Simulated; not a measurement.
# InGaP2: random occupations of a lattice

This session takes InGaP2 and sets out to place the elements on a lattice in several ways and compare the relaxed cells.

Program: an electronic-structure code. Level of theory: DFT PBE, scalar-relativistic, plane waves, PAW. These are calculated values, not measurements.

**1. The structure to begin with**

The cell holds 20 atoms (Ga5In5P10): a = 6.760 Å, b = 6.760 Å, c = 10.326 Å, α = 83.74°, β = 70.89°, γ = 70.53°.

The sites of an ideal zinc blende lattice, at a guessed lattice constant, take 5 In, 5 Ga; 10 P (sublattices apart by semicolons), with a shake of 0.02 Å. Warren-Cowley parameters of the first shell (negative: unlike neighbours preferred): Ga-In +0.00. In a cell this small the draw can fall short of the order aimed at.

The coordinates stand in the first input below.

**2. Relaxation without symmetry, coarse mesh**

Cell and atoms move without symmetry, on a coarse mesh with loose thresholds.

input.yaml reads:

```yaml
crystal:
  lattice:
    - [2.75973429, 2.75973429, 5.51946858]
    - [-2.75973429, -2.75973429, 5.51946858]
    - [8.27920287, -5.51946858, 2.75973429]
  atoms:
    - { symbol: P, position: [0.5758481218, 0.8733668427, 0.5990850309] }
    - { symbol: P, position: [0.4738195935, 0.3753606704, 0.8035734779] }
    - { symbol: P, position: [0.9765038752, 0.876767367, 0.7998857976] }
    - { symbol: P, position: [0.3747006127, 0.8790278378, 0.0006565502] }
    - { symbol: P, position: [0.7726135347, 0.8777509262, 0.2002308732] }
    - { symbol: P, position: [0.6801619844, 0.3735114039, 0.4026238168] }
    - { symbol: P, position: [0.17698047, 0.8746473295, 0.3989673353] }
    - { symbol: P, position: [0.0730723919, 0.3741240937, 0.5997316557] }
    - { symbol: P, position: [0.8746421777, 0.3703425014, 0.0041815106] }
    - { symbol: P, position: [0.2724050458, 0.3795416307, 0.2064503855] }
    - { symbol: Ga, position: [0.0988338459, 0.5070138979, 0.798437971] }
    - { symbol: Ga, position: [0.9945754127, 0.9997079331, 0.0026615327] }
    - { symbol: Ga, position: [0.304455167, 0.4941664929, 0.3996362006] }
    - { symbol: Ga, position: [0.5086696051, 0.4949445077, 0.0032051762] }
    - { symbol: Ga, position: [0.9001148326, 0.5028954131, 0.2002048483] }
    - { symbol: In, position: [0.2011926108, 0.9994621894, 0.5996338172] }
    - { symbol: In, position: [0.6002427681, 0.9968638455, 0.8026534809] }
    - { symbol: In, position: [0.4017241459, 0.0008184513, 0.202100807] }
    - { symbol: In, position: [0.8030914865, 0.0078397058, 0.3953535245] }
    - { symbol: In, position: [0.6960320907, 0.5001379858, 0.5993885657] }
  symmetry: { detect: false }
basis:
  ecutwfc: 420
kpoints:
  mp_grid: { grid: [2, 2, 2], shift: [0.5, 0.5, 0.5] }
hamiltonian:
  xc: pbe
scf:
  occupations: { method: gaussian, width: 0.1 }
  lower_state_search: "off"
output:
  forces: true
  stress: true
  eigenvalues: true
relax:
  adjacent_minimum: "off"
  f_tol: 0.04
  max_steps: 50
  cell: { stress_tol: 0.3 }
```

The run is started by

```bash
$ dft run input.yaml --threads 4 --pin off --max-ram 9216MiB --backend cpu --events-out ev --progress --plain --runs-dir out
```

What it wrote, cut to the lines that bear on the results:

```text
Warning: RAYON_NUM_THREADS=4 ignored (pool sized by the plan → 4); use --threads N
[...]
Pseudopotentials: kind: paw
Pseudopotential: P, paw, valence charge 5, recommended cutoff 420 eV (normal), P.paw
Pseudopotential: Ga, paw, valence charge 13, recommended cutoff 420 eV (normal), Ga.paw
Pseudopotential: In, paw, valence charge 13, recommended cutoff 420 eV (normal), In.paw
Functional definition: PBE
[...]
Crystal: 20 atoms, lattice volume = 420.370 Å³
Basis set: ecut = 420 eV, 8255 PW (Γ), exchange–correlation on 96×96×144 points (8 copies of the dense FFT grid, shifted against one another)
Bands: 110, of which v1, the nominal top of the filled ones, is band 90 counted from 1 (89 counted from 0)
[...]
relax step   4: F+E_penalty+E_count = -54467.23702391 eV  Δ(F+E_penalty+E_count) = -7.193e-3 eV  max|allowed force component| = 4.217e-2 eV/Å  Δτ_max = 0.0250 Å  P = +0.001 GPa  Ω = 471.958 Å³  energy of the carried Pulay correction = -1.454e-2 eV  (5 SCF iters, dr2 threshold 9.08e-7 eV, accepted)
[...]
relax step   5: F+E_penalty+E_count = -54467.23781226 eV  Δ(F+E_penalty+E_count) = -7.884e-4 eV  max|allowed force component| = 5.746e-3 eV/Å  Δτ_max = 0.0062 Å  P = -0.011 GPa  Ω = 472.003 Å³  energy of the carried Pulay correction = -1.456e-2 eV  (5 SCF iters, dr2 threshold 1.11e-7 eV, accepted)
[...]
SCF iter   4: F=—  HF=-54467.254864 eV  |F-HF|=—  |Δ(HF+E_count)|=   3.58e-4  Δρ=9.89e-6  dr2=2.01e-7  ethr=6.26e-10  ⟨swp⟩=2.0  Hψ=800  notcnv=0
```

**3. The output, continued: elements placed on the zinc blende lattice at random**

Output, continued:

```text
SCF iter   5: F=—  HF=-54467.254867 eV  |F-HF|=—  |Δ(HF+E_count)|=   2.76e-6  Δρ=2.53e-6  dr2=3.82e-8  ethr=1.12e-10  ⟨swp⟩=2.0  Hψ=790  notcnv=0
SCF iter   6: F=—  HF=-54467.254867 eV  |F-HF|=—  |Δ(HF+E_count)|=   9.56e-8  Δρ=9.45e-7  dr2=7.42e-9  ethr=2.12e-11  ⟨swp⟩=2.0  Hψ=600  notcnv=0
SCF iter   7: F=-54467.254867 eV  HF=-54467.254867 eV  |F-HF|=2.04e-10  |Δ(HF+E_count)|=   2.01e-8  Δρ=2.81e-7  dr2=8.53e-10  ethr=4.00e-12  ⟨swp⟩=8.5  Hψ=1648  notcnv=0
SCF 6 converged in 7 iterations: F = -54467.254867 eV  dr2 = 8.53e-10
relax step   6: F+E_penalty+E_count = -54467.25486680 eV  Δ(F+E_penalty+E_count) = -1.705e-2 eV  max|allowed force component| = 5.868e-3 eV/Å  Δτ_max = 0.0000 Å  P = +0.011 GPa  Ω = 472.003 Å³  stress off target by 1.91e-2 GPa  SCF on the basis re-selected at this cell (its energy is not comparable with the rows above)  (7 SCF iters)
basis re-selected at this cell: Δ(F+E_penalty+E_count) = -1.705e-2 eV, ΔP = +0.021 GPa vs the last step (what re-selecting the basis moved, of the pressure what is left beyond the Pulay correction that the steps carried, after the strain that the cell walked since its last selection, with what the two solves' SCF thresholds leave and, on support functions, any second-order correction that the steps lacked; it is no measure of the basis error at this ecutwfc). This SCF's stress stands 1.91e-2 GPa from its target on what of the cell is left free (relax.cell.stress_tol is 3.00e-1 GPa) and its largest allowed force component is 5.87e-3 eV/Å (relax.f_tol is 4.00e-2 eV/Å): within both
SCF converged after 7 iterations
Free energy (F): -54467.254867 eV
Harris-Foulkes:  -54467.254867 eV  (|F-HF|=2.04e-10)
Internal energy: -54467.254867 eV  (E = F + TS)
E sigma→0 (E₀):  -54467.254867 eV
Fermi energy:    7.221878 eV
--- Per-component energies (eV) ---
  E_band       = -621.817236
  E_kinetic    = 2487.337972
  E_local      = -18356.515949  (includes V_loc(G=0)·N_el)
  E_nonlocal   = 4301.627799
  E_hartree    = 7996.687737
  E_xc         = -2030.704269
  E_vxc        = -1386.270883  (∫ρ·V_xc dr)
  E_paw        = -36420.216365  (= ΣΔE_a)
  E_vpaw       = -3661.371869  (= ΣTr[D̂ρ^β])
  E_aug_tail   = -0.000392  (compensation charges beyond the density's cutoff)
  E_ewald      = -12445.471401
  E_smearing   = -0.000000  (= −TS)
  E_closure    = -0.000000  (closes the sum)
  Σ components = -54467.254867   (vs F -54467.254867, Δ=0.00e0)
--- Forces (eV/Å), atoms counted from 1 ---
  atom   1  P      0.00078372    -0.00089309    -0.00324070
  atom   2  P      0.00066164     0.00047735     0.00258444
  atom   3  P      0.00242546    -0.00122102     0.00251972
  atom   4  P      0.00000544     0.00017335     0.00405564
  atom   5  P     -0.00359894     0.00586800     0.00143170
  atom   6  P     -0.00215314     0.00076819    -0.00387766
  atom   7  P     -0.00082533     0.00120223    -0.00226747
  atom   8  P      0.00198242    -0.00476433    -0.00070307
  atom   9  P     -0.00056369    -0.00128483    -0.00450114
  atom  10  P     -0.00005079    -0.00111794     0.00281152
  atom  11  Ga    -0.00214852     0.00225479    -0.00146500
  atom  12  Ga    -0.00121506    -0.00055844    -0.00390110
  atom  13  Ga     0.00178915    -0.00005461     0.00390975
  atom  14  Ga    -0.00025311     0.00163955    -0.00492891
  atom  15  Ga     0.00303422    -0.00133504     0.00074798
  atom  16  In    -0.00043447    -0.00067525     0.00104813
  atom  17  In     0.00112300    -0.00114157     0.00103433
  atom  18  In    -0.00094092    -0.00013501    -0.00128324
  atom  19  In     0.00165995    -0.00127600     0.00255704
  atom  20  In    -0.00128170     0.00207267     0.00346856
  max |Σ_I F_I| component: 9.95e-7 eV/Å
--- Stress (GPa, compression-positive) ---
        0.010359       0.004520       0.003345
        0.004520       0.015976      -0.004951
        0.003345      -0.004951       0.005413
  P = ⅓ Tr σ = 0.0106 GPa (0.106 kbar)
--- Band table (eV) ---
  k-point 0: bands = ["-8.0125", "-8.0082", "-8.0016", "-7.9932", "-7.9920", "-7.9755", "-7.9705", "-7.9644", "-7.9485", "-7.9410", "-7.9330", "-7.9288", "-7.9064", "-7.9006", "-7.8980", "-7.8960", "-7.8905", "-7.8892", "-7.8844", "-7.8829", "-7.8813", "-7.8777", "-7.8633", "-7.8094", "-7.8031", "-7.7084", "-7.6231", "-7.6037", "-7.5973", "-7.5788", "-7.5591", "-7.5480", "-7.5354", "-7.4993", "-7.4938", "-7.4874", "-7.4815", "-7.4731", "-7.4676", "-7.4642", "-7.4555", "-7.4471", "-7.4086", "-7.3982", "-7.3940", "-7.3866", "-7.3794", "-7.3701", "-7.3660", "-7.3582", "-4.9064", "-4.0770", "-3.6520", "-3.4810", "-3.4116", "-3.1729", "-3.1185", "-2.9693", "-2.8242", "-2.6395", "0.4238", "0.6770", "0.7311", "0.9187", "1.1261", "1.2792", "1.4018", "1.5122", "2.0706", "3.5002", "3.5961", "3.6723", "3.8451", "3.9662", "4.0509", "4.2651", "4.3650", "4.5033", "4.5366", "4.7155", "4.8382", "4.9206", "4.9775", "5.1349", "5.4166", "5.5747", "5.6409", "5.8446", "6.1038", "6.1197", "8.2704", "8.5199", "8.6823", "8.7613", "8.9880", "9.0309", "9.1410", "9.1975", "9.2620", "9.3410", "9.7453", "9.8560", "10.0877", "10.4453", "10.8564", "10.9902", "11.0611", "11.1740", "11.2554", "11.2876"]
  k-point 1: bands = ["-8.0122", "-8.0087", "-8.0022", "-7.9936", "-7.9913", "-7.9758", "-7.9714", "-7.9598", "-7.9510", "-7.9403", "-7.9340", "-7.9286", "-7.9064", "-7.9007", "-7.8975", "-7.8966", "-7.8906", "-7.8884", "-7.8848", "-7.8828", "-7.8816", "-7.8776", "-7.8632", "-7.8094", "-7.8031", "-7.7088", "-7.6206", "-7.6048", "-7.5974", "-7.5828", "-7.5550", "-7.5461", "-7.5362", "-7.5014", "-7.4962", "-7.4846", "-7.4824", "-7.4741", "-7.4686", "-7.4614", "-7.4549", "-7.4482", "-7.4086", "-7.3978", "-7.3913", "-7.3865", "-7.3824", "-7.3719", "-7.3643", "-7.3581", "-4.7796", "-4.4348", "-3.5032", "-3.4166", "-3.2748", "-3.2077", "-3.0945", "-3.0241", "-2.8144", "-2.6389", "0.3709", "0.6025", "0.6986", "0.8970", "0.9847", "1.1219", "1.2937", "1.5562", "2.9641", "3.4832", "3.6568", "3.7454", "3.8598", "3.9166", "4.0878", "4.2646", "4.3246", "4.3508", "4.4108", "4.5136", "4.6210", "4.7900", "5.0471", "5.1051", "5.3965", "5.4849", "5.8923", "5.9968", "6.1391", "6.2105", "8.2163", "8.3958", "8.5741", "8.8656", "8.9452", "9.0640", "9.1325", "9.1562", "9.2196", "9.2887", "9.4035", "9.7763", "10.4078", "10.6752", "10.9122", "10.9963", "11.0632", "11.1357", "11.2180", "11.2933"]
  k-point 2: bands = ["-8.0114", "-8.0066", "-7.9998", "-7.9924", "-7.9910", "-7.9737", "-7.9695", "-7.9639", "-7.9483", "-7.9410", "-7.9327", "-7.9282", "-7.9054", "-7.9007", "-7.8979", "-7.8952", "-7.8900", "-7.8888", "-7.8869", "-7.8843", "-7.8812", "-7.8777", "-7.8646", "-7.8098", "-7.8033", "-7.6987", "-7.6264", "-7.6009", "-7.5956", "-7.5805", "-7.5585", "-7.5514", "-7.5400", "-7.4987", "-7.4907", "-7.4866", "-7.4796", "-7.4755", "-7.4731", "-7.4627", "-7.4583", "-7.4489", "-7.4108", "-7.3979", "-7.3946", "-7.3872", "-7.3801", "-7.3709", "-7.3677", "-7.3601", "-4.6939", "-3.9262", "-3.8337", "-3.7369", "-3.5094", "-3.3662", "-3.2032", "-3.0268", "-2.6685", "-2.5206", "0.3828", "0.6646", "0.8620", "1.1548", "1.4902", "1.6878", "1.8255", "1.9252", "2.3306", "3.2323", "3.4619", "3.5343", "3.5706", "3.6779", "3.7669", "3.8818", "3.9219", "4.1759", "4.2390", "4.5545", "4.6966", "4.8328", "4.8776", "5.0387", "5.2726", "5.3581", "5.4891", "5.5880", "5.7149", "6.2273", "8.7821", "8.8008", "9.0983", "9.3571", "9.3907", "9.4862", "9.5659", "9.6785", "9.8179", "9.8859", "9.9633", "10.4001", "10.7628", "10.8661", "10.9317", "10.9834", "11.0735", "11.2393", "11.3361", "11.4426"]
  k-point 3: bands = ["-8.0110", "-8.0072", "-8.0003", "-7.9929", "-7.9905", "-7.9745", "-7.9702", "-7.9594", "-7.9511", "-7.9398", "-7.9336", "-7.9280", "-7.9053", "-7.9006", "-7.8978", "-7.8953", "-7.8904", "-7.8884", "-7.8870", "-7.8842", "-7.8815", "-7.8775", "-7.8645", "-7.8098", "-7.8033", "-7.6992", "-7.6236", "-7.6031", "-7.5964", "-7.5809", "-7.5615", "-7.5466", "-7.5392", "-7.5000", "-7.4940", "-7.4813", "-7.4788", "-7.4756", "-7.4716", "-7.4670", "-7.4590", "-7.4481", "-7.4104", "-7.3986", "-7.3921", "-7.3864", "-7.3832", "-7.3726", "-7.3663", "-7.3597", "-4.5707", "-4.2267", "-3.8820", "-3.7443", "-3.4664", "-3.2519", "-3.0771", "-2.9009", "-2.7130", "-2.6037", "0.4125", "0.5596", "0.9085", "1.0243", "1.3522", "1.5226", "1.8400", "1.9073", "3.0438", "3.1488", "3.4087", "3.5410", "3.6117", "3.6341", "3.7012", "3.8246", "3.8994", "4.1731", "4.2649", "4.4571", "4.8606", "4.9308", "5.0846", "5.1641", "5.2286", "5.3299", "5.5053", "5.5624", "5.6267", "5.8010", "8.7887", "8.8555", "9.1352", "9.2440", "9.4491", "9.5082", "9.6055", "9.7028", "9.8129", "9.8699", "9.9754", "10.0848", "10.4271", "10.6039", "10.8180", "10.9604", "10.9992", "11.1438", "11.4386", "11.7693"]
--- Relaxed structure (5 steps of the walk, 5 accepted, 1 SCFs on fresh bases) ---
  F+E_penalty+E_count = -54467.25486680 eV   max|allowed force component| = 5.868e-3 eV/Å   (the final SCF, on the basis selected at the relaxed cell)
  cell:  # Å, volume = 472.0028 Å³
    - [2.880785914034844, 2.8816279586634894, 5.704648822195275]
    - [-2.884219270088201, -2.8836551437793188, 5.707379092779868]
    - [8.614389290429658, -5.7335297519801935, 2.8514455542616823]
  atoms:
    - { symbol: P, position: [0.5812013850835299, 0.8815995992093677, 0.5988401754495635] }
    - { symbol: P, position: [0.45980578784918924, 0.3862661463845237, 0.8142218689550339] }
    - { symbol: P, position: [0.978567114779415, 0.863476605895338, 0.8135121246675587] }
    - { symbol: P, position: [0.3594041505756621, 0.8623209596649593, 0.0032977398862606396] }
    - { symbol: P, position: [0.7910177066132276, 0.8622009676821252, 0.18507659254941838] }
    - { symbol: P, position: [0.6747335909521328, 0.38880882862036836, 0.3852148912753974] }
    - { symbol: P, position: [0.1820633866690669, 0.8615121105453456, 0.40328737362220946] }
    - { symbol: P, position: [0.09055052099123956, 0.3888962362766118, 0.6029719495064929] }
    - { symbol: P, position: [0.8734936529784572, 0.3695188123527604, -0.0007710748552713889] }
    - { symbol: P, position: [0.2667366956794749, 0.3894473213918688, 0.20340996340338777] }
    - { symbol: Ga, position: [0.09793242487540282, 0.4997513428516226, 0.8079648149072206] }
    - { symbol: Ga, position: [1.0003924053466535, 0.9976216425046829, 3.223713602816808e-5] }
    - { symbol: Ga, position: [0.3023853976293197, 0.5020905405922806, 0.3989238451918703] }
    - { symbol: Ga, position: [0.49480117580205146, 0.49991974210780776, 0.007066637872554999] }
    - { symbol: Ga, position: [0.9045512109609828, 0.4999031092376674, 0.19088292735173248] }
    - { symbol: In, position: [0.19733798851380935, 1.002061201814754, 0.6072463207670298] }
    - { symbol: In, position: [0.5965533327745212, 1.000443607540578, 0.8084428593271001] }
    - { symbol: In, position: [0.40006563453560606, 0.0010109577897746969, 0.1991396163198894] }
    - { symbol: In, position: [0.8062195484607887, 0.001421548535072037, 0.38956453712637396] }
    - { symbol: In, position: [0.7018666619294689, 0.5000197448024901, 0.6003369573401474] }
```

It took 69 s on 4 threads of Arm Neoverse V1, shared host; peak memory 1.2 GiB.

Step by step:

| step | energy from step 1 (eV/cell) | largest force component (eV/Å) | pressure (GPa) | volume (Å³) |
| --- | --- | --- | --- | --- |
| 1 | 0.0000 | 2.9405 | 11.61 | 420.37 |
| 2 | -2.8877 | 0.3229 | 0.45 | 468.55 |
| 3 | -2.9404 | 0.1205 | 0.03 | 471.67 |
| 4 | -2.9476 | 0.0422 | 0.00 | 471.96 |
| 5 | -2.9484 | 0.0057 | -0.01 | 472.00 |
| 6 | -2.9655 | 0.0059 | 0.01 | 472.00 |

Step 1 is the start. Step 6 repeats the geometry before on a plane-wave basis chosen anew for that cell, so the energy can jump there without any move; the table keeps such jumps.

| input's cell | before | after | change |
| --- | --- | --- | --- |
| a (Å) | 6.760 | 7.010 | +3.7 % |
| b (Å) | 6.760 | 7.015 | +3.8 % |
| c (Å) | 10.326 | 10.734 | +3.9 % |
| α (°) | 83.74 | 83.93 | +0.19° |
| β (°) | 70.89 | 70.95 | +0.06° |
| γ (°) | 70.53 | 71.09 | +0.56° |
| volume (Å³/atom) | 21.02 | 23.60 | +12.3 % |

Largest move: P6, 0.21 Å, apart from the change of the cell.

(Part 1 of 4 ends here.)
